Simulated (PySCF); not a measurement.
# C5H10N2Si: runs on many settings, part 2 of 2

PySCF 2.14.0. Atoms count from 0. Earlier steps stand in the parts before.

### 5 Spin-spin couplings: BHandHLYP/IGLO-II

What the job is given:

```
{"job": {"kind": "j", "xc": "BHandHLYP", "basis": "IGLO-II", "scf": {"guess": "random", "max_cycle": 97}}, "charge": 0, "multiplicity": 1}
N      3.593286    -0.645238    -0.645911
C      2.657631    -0.250065    -0.120539
C      1.463471     0.246956     0.511368
C      0.828269     1.385887    -0.319203
C     -0.422752     0.732994    -0.912202
N     -0.831607    -0.195112     0.111072
Si    -2.415387    -0.816648     0.322678
C      0.367090    -0.849678     0.564346
H      1.724326     0.591133     1.515812
H      1.504241     1.762921    -1.085474
H      0.546342     2.208864     0.336407
H     -0.164823     0.210728    -1.846129
H     -1.217624     1.447604    -1.121049
H     -2.791628    -1.897010    -0.603698
H     -2.430394    -1.328639     1.692555
H     -3.295286     0.332159     0.116909
H      0.224948    -1.247981     1.569183
H      0.651140    -1.682557    -0.097782
```

Method: BHandHLYP/IGLO-II indirect spin-spin coupling, non-relativistic, gas phase.

Output:

```text
start from random orthonormal orbitals
final grid: 143672 points
cycle   1  E = -451.0385603847  dE = -5.689e+02  |g| = 3.059e+01  |ddm| = 5.299e+02
cycle   2  E = -291.8518261540  dE =  1.592e+02  |g| = 2.131e+01  |ddm| = 3.440e+01
cycle   3  E = -434.3176229353  dE = -1.425e+02  |g| = 2.278e+01  |ddm| = 3.876e+01
cycle   4  E = -528.0481363592  dE = -9.373e+01  |g| = 1.243e+01  |ddm| = 2.315e+01
cycle   5  E = -501.6312439369  dE =  2.642e+01  |g| = 1.243e+01  |ddm| = 3.540e+01
cycle   6  E = -594.3530846974  dE = -9.272e+01  |g| = 2.687e+00  |ddm| = 3.162e+01
cycle   7  E = -592.2694352760  dE =  2.084e+00  |g| = 2.881e+00  |ddm| = 3.803e+00
cycle   8  E = -595.3473510432  dE = -3.078e+00  |g| = 5.352e-01  |ddm| = 3.195e+00
cycle   9  E = -595.3888426604  dE = -4.149e-02  |g| = 2.998e-01  |ddm| = 5.822e-01
cycle  10  E = -595.4023917037  dE = -1.355e-02  |g| = 1.586e-01  |ddm| = 2.285e-01
cycle  11  E = -595.4073790108  dE = -4.987e-03  |g| = 6.226e-02  |ddm| = 9.622e-02
cycle  12  E = -595.4081550217  dE = -7.760e-04  |g| = 2.710e-02  |ddm| = 5.362e-02
cycle  13  E = -595.4083476992  dE = -1.927e-04  |g| = 6.826e-03  |ddm| = 2.864e-02
cycle  14  E = -595.4083588567  dE = -1.116e-05  |g| = 1.175e-03  |ddm| = 7.469e-03
cycle  15  E = -595.4083592084  dE = -3.517e-07  |g| = 3.383e-04  |ddm| = 1.401e-03
cycle  16  E = -595.4083592429  dE = -3.444e-08  |g| = 6.853e-05  |ddm| = 4.145e-04
cycle  17  E = -595.4083592452  dE = -2.373e-09  |g| = 2.688e-05  |ddm| = 1.172e-04
cycle  18  E = -595.4083592456  dE = -3.220e-10  |g| = 1.030e-05  |ddm| = 3.325e-05
converged SCF energy = -595.4083592456

Indirect spin-spin couplings (Hz)
  i      j    bonds     total        FC       PSO       DSO        SD
  0 N    1 C    1    -28.225   -19.946    -1.181    -0.006    -7.091
  0 N    2 C    2      2.949     2.605     0.380     0.060    -0.095
  0 N    3 C    3     -1.267    -1.205    -0.069     0.025    -0.018
  0 N    7 C    3     -1.441    -1.366    -0.076     0.021    -0.020
  0 N    8 H    3     -2.282    -2.099    -0.431     0.197     0.051
  0 N   10 H    4     -0.166    -0.165    -0.199     0.152     0.047
  1 C    2 C    1     78.895    80.478    -1.885     0.301         -
  1 C    3 C    2     -3.918    -3.819    -0.166     0.067         -
  1 C    4 C    3      0.847     0.823     0.014     0.009         -
  1 C    5 N    3     -1.390    -1.373    -0.021     0.006    -0.002
  1 C    6 Si   4     -0.164    -0.153    -0.043     0.032     0.000
  1 C    7 C    2     -3.389    -3.311    -0.158     0.080         -
  1 C    8 H    2    -12.671   -12.557    -0.184     0.070         -
  1 C    9 H    3      7.982     7.863    -0.252     0.371         -
  1 C   10 H    3      7.036     7.016     0.259    -0.239         -
  1 C   12 H    4     -0.528    -0.536     0.284    -0.275         -
  1 C   16 H    3      2.334     2.314     0.112    -0.093         -
  1 C   17 H    3      7.754     7.619    -0.307     0.442         -
  2 C    3 C    1     42.790    42.603    -0.087     0.274         -
  2 C    4 C    2     -0.461    -0.320    -0.205     0.065         -
  2 C    5 N    2     -3.494    -3.594     0.111    -0.034     0.024
  2 C    6 Si   3     -5.238    -5.185    -0.056     0.043    -0.040
  2 C    7 C    1     43.616    43.416    -0.093     0.293         -
  2 C    8 H    1    149.763   148.313     0.288     1.161         -
  2 C    9 H    2     -3.350    -3.377     0.043    -0.016         -
  2 C   10 H    2     -4.786    -4.760    -0.069     0.044         -
  2 C   11 H    3      2.233     2.259    -0.022    -0.003         -
  2 C   12 H    3      9.506     9.534     0.340    -0.368         -
  2 C   13 H    4      0.597     0.629     0.198    -0.230         -
  2 C   15 H    4      0.356     0.382     0.186    -0.212         -
  2 C   16 H    2     -3.857    -3.846    -0.038     0.026         -
  2 C   17 H    2     -2.591    -2.569    -0.093     0.070         -
  3 C    4 C    1     42.518    42.745    -0.484     0.256         -
  3 C    5 N    2     -2.685    -2.898     0.204    -0.030     0.040
  3 C    6 Si   3     -4.245    -4.181    -0.088     0.049    -0.025
  3 C    7 C    2     -0.895    -0.811    -0.129     0.045         -
  3 C    8 H    2     -6.556    -6.564     0.037    -0.029         -
  3 C    9 H    1    142.171   140.839     0.369     0.963         -
  3 C   10 H    1    142.824   141.438     0.416     0.969         -
  3 C   11 H    2     -2.170    -2.049    -0.104    -0.016         -
  3 C   12 H    2     -3.555    -3.506     0.031    -0.080         -
  3 C   13 H    4      0.573     0.607     0.234    -0.268         -
  3 C   16 H    3      5.246     5.270     0.314    -0.339         -
  3 C   17 H    3      0.603     0.621     0.185    -0.204         -
  4 C    5 N    1    -11.188   -10.885     0.364    -0.130    -0.537
  4 C    6 Si   2     -3.191    -3.444     0.192     0.021     0.041
  4 C    7 C    2      3.136     3.374    -0.279     0.041         -
  4 C    8 H    3      3.159     3.182     0.309    -0.332         -
  4 C    9 H    2     -2.584    -2.553     0.005    -0.036         -
  4 C   10 H    2     -5.926    -5.830    -0.082    -0.014         -
  4 C   11 H    1    143.211   142.012     0.087     1.112         -
  4 C   12 H    1    144.789   143.648     0.067     1.073         -
  4 C   13 H    3     -0.888    -0.848     0.103    -0.143         -
  4 C   14 H    3      5.343     5.453     0.304    -0.414         -
  4 C   15 H    3      1.202     1.200    -0.085     0.088         -
  4 C   16 H    3      8.233     8.275     0.446    -0.487         -
  4 C   17 H    3     -0.211    -0.158    -0.031    -0.023         -
  5 N    6 Si   1     22.191    24.526    -2.682     0.054     0.293
  5 N    7 C    1    -11.618   -11.387     0.430    -0.131    -0.529
  5 N    8 H    3     -0.340    -0.347    -0.039     0.042     0.004
  5 N    9 H    3     -5.020    -5.040    -0.137     0.147     0.009
  5 N   10 H    3     -0.075    -0.116     0.048    -0.023     0.016
  5 N   11 H    2      0.614     0.672    -0.083    -0.015     0.041
  5 N   12 H    2     -1.761    -1.645    -0.072    -0.029    -0.015
  5 N   13 H    2     -3.432    -3.461    -0.055     0.094    -0.009
  5 N   14 H    2     -5.908    -5.991     0.052     0.014     0.018
  5 N   15 H    2     -6.135    -6.222     0.056     0.014     0.017
  5 N   16 H    2     -1.882    -1.785    -0.058    -0.035    -0.004
  5 N   17 H    2      0.380     0.437    -0.078    -0.021     0.042
  6 Si   7 C    2     -4.044    -4.265     0.150     0.017     0.054
  6 Si   8 H    4      0.415     0.423    -0.163     0.168    -0.014
  6 Si   9 H    4     -0.612    -0.570    -0.262     0.250    -0.029
  6 Si  10 H    4      0.350     0.344    -0.119     0.133    -0.008
  6 Si  11 H    3      0.505     0.449    -0.060     0.126    -0.011
  6 Si  12 H    3     -1.951    -2.103     0.124    -0.020     0.047
  6 Si  13 H    1   -202.073  -202.686     0.943    -0.228    -0.102
  6 Si  14 H    1   -209.853  -210.391     0.885    -0.247    -0.100
  6 Si  15 H    1   -211.902  -212.446     0.894    -0.246    -0.104
  6 Si  16 H    3     -1.359    -1.507     0.118    -0.015     0.045
  6 Si  17 H    3      0.342     0.272    -0.018     0.086     0.001
  7 C    8 H    2     -6.027    -5.998    -0.055     0.027         -
  7 C    9 H    3      3.867     3.908     0.289    -0.330         -
  7 C   10 H    3      0.371     0.387     0.184    -0.200         -
  7 C   11 H    3      0.437     0.503    -0.109     0.043         -
  7 C   12 H    3      9.774     9.817     0.456    -0.498         -
  7 C   13 H    3     -0.991    -0.959     0.095    -0.127         -
  7 C   14 H    3      1.307     1.298    -0.098     0.107         -
  7 C   15 H    3      5.594     5.702     0.303    -0.411         -
  7 C   16 H    1    146.277   145.188    -0.010     1.099         -
  7 C   17 H    1    147.811   146.714    -0.048     1.146         -
  8 H    9 H    3      2.345     2.493     1.402    -1.549         -
  8 H   10 H    3     11.975    11.919    -0.760     0.816         -
  8 H   11 H    4     -0.607    -0.482     1.785    -1.911         -
  8 H   13 H    5     -0.202    -0.044     0.957    -1.115         -
  8 H   16 H    3      9.744     9.687    -0.694     0.752         -
  8 H   17 H    3      7.353     7.491     1.887    -2.025         -
  9 H   10 H    2    -15.046   -15.043     2.036    -2.038         -
  9 H   11 H    3      6.063     6.057    -0.450     0.456         -
  9 H   12 H    3      0.673     0.796     0.883    -1.006         -
  9 H   13 H    5      0.151     0.267     0.845    -0.961         -
  9 H   16 H    4     -0.584    -0.463     1.832    -1.953         -
  9 H   17 H    4     -0.524    -0.406     0.877    -0.996         -
 10 H   11 H    3     11.155    11.330     2.282    -2.457         -
 10 H   12 H    3      7.467     7.485    -0.364     0.347         -
 10 H   13 H    5     -0.169     0.021     0.976    -1.165         -
 10 H   16 H    4     -0.335    -0.220     0.842    -0.958         -
 10 H   17 H    4     -0.426    -0.296     1.826    -1.957         -
 11 H   12 H    2    -12.197   -12.200     1.779    -1.776         -
 11 H   13 H    4      0.842     0.875    -0.182     0.149         -
 11 H   14 H    4     -0.291     0.006     1.346    -1.643         -
 11 H   16 H    4     -0.839    -0.687     1.756    -1.908         -
 11 H   17 H    4      0.310     0.270    -1.081     1.122         -
 12 H   14 H    4      0.231     0.577     1.119    -1.466         -
 12 H   16 H    4      0.557     0.684     1.846    -1.972         -
 12 H   17 H    4     -0.864    -0.719     1.688    -1.833         -
 13 H   14 H    2     13.783    14.390     1.378    -1.985         -
 13 H   15 H    2     14.157    14.771     1.400    -2.014         -
 13 H   16 H    4      0.241     0.445     0.532    -0.736         -
 13 H   17 H    4      1.010     1.015    -0.334     0.329         -
 14 H   15 H    2      4.665     5.372     1.619    -2.326         -
 15 H   16 H    4      0.231     0.566     1.069    -1.405         -
 15 H   17 H    4     -0.547    -0.237     1.326    -1.636         -
 16 H   17 H    2    -12.915   -12.942     1.625    -1.598         -
```

Run time: 1.8 min. Hardware: 1 thread of Arm Neoverse V1, shared host; peak memory 1 GiB.

Despite a poor start guess, the SCF converged in 18 cycles.

In short: J(Si6,H13) -207.9 Hz, J(C2,H8) 149.8 Hz, J(C7,H17) 147.8 Hz (means over like pairs).

### 6 NMR shieldings: KT2/6-31++G**

Same as in step 5 but for these lines:

```diff
@@ -1,2 +1,2 @@
-{"job": {"kind": "j", "xc": "BHandHLYP", "basis": "IGLO-II", "scf": {"guess": "random", "max_cycle": 97}}, "charge": 0, "multiplicity": 1}
+{"job": {"kind": "nmr", "xc": "KT2", "basis": "6-31++G**", "pop": false}, "charge": 0, "multiplicity": 1}
 N      3.593286    -0.645238    -0.645911
```

With the program's defaults for keys left out, this is: GIAO KT2/6-31++G** NMR shielding, non-relativistic, gas phase.

Output:

```text
coarse grid: 15384 points
cycle   1  E = -603.3803812910  dE =  8.900e-01  |g| = 5.577e-01  |ddm| = 5.496e+00
cycle   2  E = -603.0749738909  dE =  3.054e-01  |g| = 1.255e+00  |ddm| = 3.574e+00
cycle   3  E = -603.4467577975  dE = -3.718e-01  |g| = 2.602e-01  |ddm| = 2.563e+00
cycle   4  E = -603.4611334439  dE = -1.438e-02  |g| = 1.033e-01  |ddm| = 5.602e-01
cycle   5  E = -603.4635402319  dE = -2.407e-03  |g| = 2.875e-02  |ddm| = 2.796e-01
cycle   6  E = -603.4637195939  dE = -1.794e-04  |g| = 9.154e-03  |ddm| = 8.110e-02
cycle   7  E = -603.4637388675  dE = -1.927e-05  |g| = 1.905e-03  |ddm| = 2.702e-02
cycle   8  E = -603.4637398861  dE = -1.019e-06  |g| = 3.376e-04  |ddm| = 6.600e-03
final grid: 143672 points
cycle   9  E = -603.3116430858  dE = -1.484e-04  |g| = 1.031e-02  |ddm| = 2.573e-01
cycle  10  E = -603.3115757853  dE =  6.730e-05  |g| = 1.923e-02  |ddm| = 6.627e-02
cycle  11  E = -603.3116644622  dE = -8.868e-05  |g| = 5.420e-03  |ddm| = 4.804e-02
cycle  12  E = -603.3116710596  dE = -6.597e-06  |g| = 1.192e-03  |ddm| = 8.101e-03
cycle  13  E = -603.3116713770  dE = -3.173e-07  |g| = 2.935e-04  |ddm| = 2.762e-03
cycle  14  E = -603.3116713957  dE = -1.873e-08  |g| = 7.804e-05  |ddm| = 9.307e-04
cycle  15  E = -603.3116713971  dE = -1.387e-09  |g| = 1.865e-05  |ddm| = 2.701e-04
cycle  16  E = -603.3116713972  dE = -9.732e-11  |g| = 3.923e-06  |ddm| = 6.813e-05
converged SCF energy = -603.3116713972

GIAO shielding tensors (ppm)
atom      isotropic    diamagn.    paramagn.     s11        s22        s33       span
  0 N       32.352     321.680    -289.328   -102.519    -89.432    289.007    391.526
  1 C       91.149     273.671    -182.523    -13.319     -3.977    290.743    304.062
  2 C      169.737     240.074     -70.338    147.012    176.971    185.227     38.215
  3 C      160.221     246.153     -85.933    133.852    171.206    175.603     41.751
  4 C      145.027     247.999    -102.972    116.003    138.776    180.303     64.300
  5 N      224.357     321.028     -96.672    179.851    237.495    255.725     75.874
  6 Si     446.115     877.714    -431.599    408.457    410.309    519.579    111.122
  7 C      139.976     247.181    -107.205    109.484    136.173    174.269     64.785
  8 H       28.809      26.162       2.647     24.988     26.027     35.412     10.424
  9 H       29.634      30.493      -0.859     25.294     28.035     35.574     10.281
 10 H       29.743      29.877      -0.134     24.583     27.849     36.796     12.214
 11 H       28.523      30.556      -2.033     22.903     27.710     34.955     12.052
 12 H       28.390      30.486      -2.096     23.554     27.513     34.103     10.549
 13 H       26.693      27.952      -1.259     23.054     24.101     32.925      9.871
 14 H       26.940      27.852      -0.912     23.251     25.453     32.118      8.867
 15 H       26.963      27.523      -0.560     23.228     25.497     32.163      8.935
 16 H       27.970      31.247      -3.277     23.240     27.798     32.872      9.633
 17 H       28.441      31.358      -2.917     22.403     28.821     34.099     11.696
```

Wall time 55 s (1 thread of Arm Neoverse V1, shared host); peak memory 0.82 GiB.

This run: δ C1 105.8, C7 57.0, C4 51.9, C3 36.7, H13 4.94, H16 3.84 ppm (means over like atoms).

### 7 Side by side: NMR shifts

Shifts (ppm) of some atoms, chosen among heavy atoms and hydrogens apart, with basis size and wall time:

| run | C1 | C4 | H12 | H17 | N0 | N5 | Si6 | functions | time |
| --- | --- | --- | --- | --- | --- | --- | --- | --- | --- |
| BHandHLYP/IGLO-II | 127.4 | 50.9 | 3.15 | 3.02 | 293.4 | 37.8 | -57.3 | 249 | 27 s |
| B3LYP/pcSseg-0 | 134.2 | 55.6 | 2.86 | 2.79 | 301.6 | 23.1 | -97.2 | 96 | 9.9 s |
| KT2/6-31++G** | 105.8 | 51.9 | 3.42 | 3.37 | 239.4 | 47.4 | -47.9 | 208 | 55 s |

### 8 Run by run: spin-spin couplings

Couplings (Hz), each a mean over the pairs like the one named, with basis size and wall time:

```csv
run,Si6–H13,C2–H8,C7–H16,C7–H17,C4–H12,C3–H10,C4–H11,functions,time
BHandHLYP/6-311G** in chloroform,-201.6,150.0,146.2,145.6,144.0,143.6,142.0,212,93 s
BHandHLYP/IGLO-II,-207.9,149.8,146.3,147.8,144.8,142.8,143.2,249,1.8 min
```

### 9 What came out

This closing draws on all 2 parts.

| quantity | value |
| --- | --- |
| 13C shifts against TMS (BHandHLYP/IGLO-II) | 127.4, 56.5, 50.9, 37.1, 25.9 ppm |
| 1H shifts against TMS (BHandHLYP/IGLO-II, means over atoms taken as alike) | 4.80, 3.48, 3.15, 3.02, 2.92, 2.71, 2.03, 2.00 ppm |
| 15N shifts against NH3 (BHandHLYP/IGLO-II) | 293.4, 37.8 ppm |
| 29Si shifts against TMS (BHandHLYP/IGLO-II) | -57.3 ppm |
| largest coupling of the table (BHandHLYP/6-311G**) | 1J(Si,H) Si6–H13, -201.6 Hz |
| range of the shift of N0 | 239.4 to 301.6 ppm |
| range of J(Si6,H13), mean over like pairs | -207.9 to -201.6 Hz |

What this shows: Single values in the summary come from the first run of each kind that ended normally (BHandHLYP/IGLO-II; BHandHLYP/6-311G**), which need not be the best level. At BHandHLYP/IGLO-II: The largest span, 475 ppm, is at N0, where the paramagnetic term is -366 ppm. Of the pairs tabulated at BHandHLYP/6-311G**, Si6–H13 (mean over like pairs) couples most strongly (-201.6 Hz; Fermi contact -202.3 Hz). Couplings across rotatable bonds belong to this one conformer; where others are populated, the observed values are averages. In ppm, N0 moves most: its shift spreads over 62.2 ppm, from 239.4 (KT2/6-31++G**) to 301.6 (B3LYP/pcSseg-0). The coupling Si6–H13, as a mean over pairs of its kind, runs from -207.9 Hz (BHandHLYP/IGLO-II) to -201.6 Hz (BHandHLYP/6-311G** in chloroform). Couplings from bases without tight functions are rough.
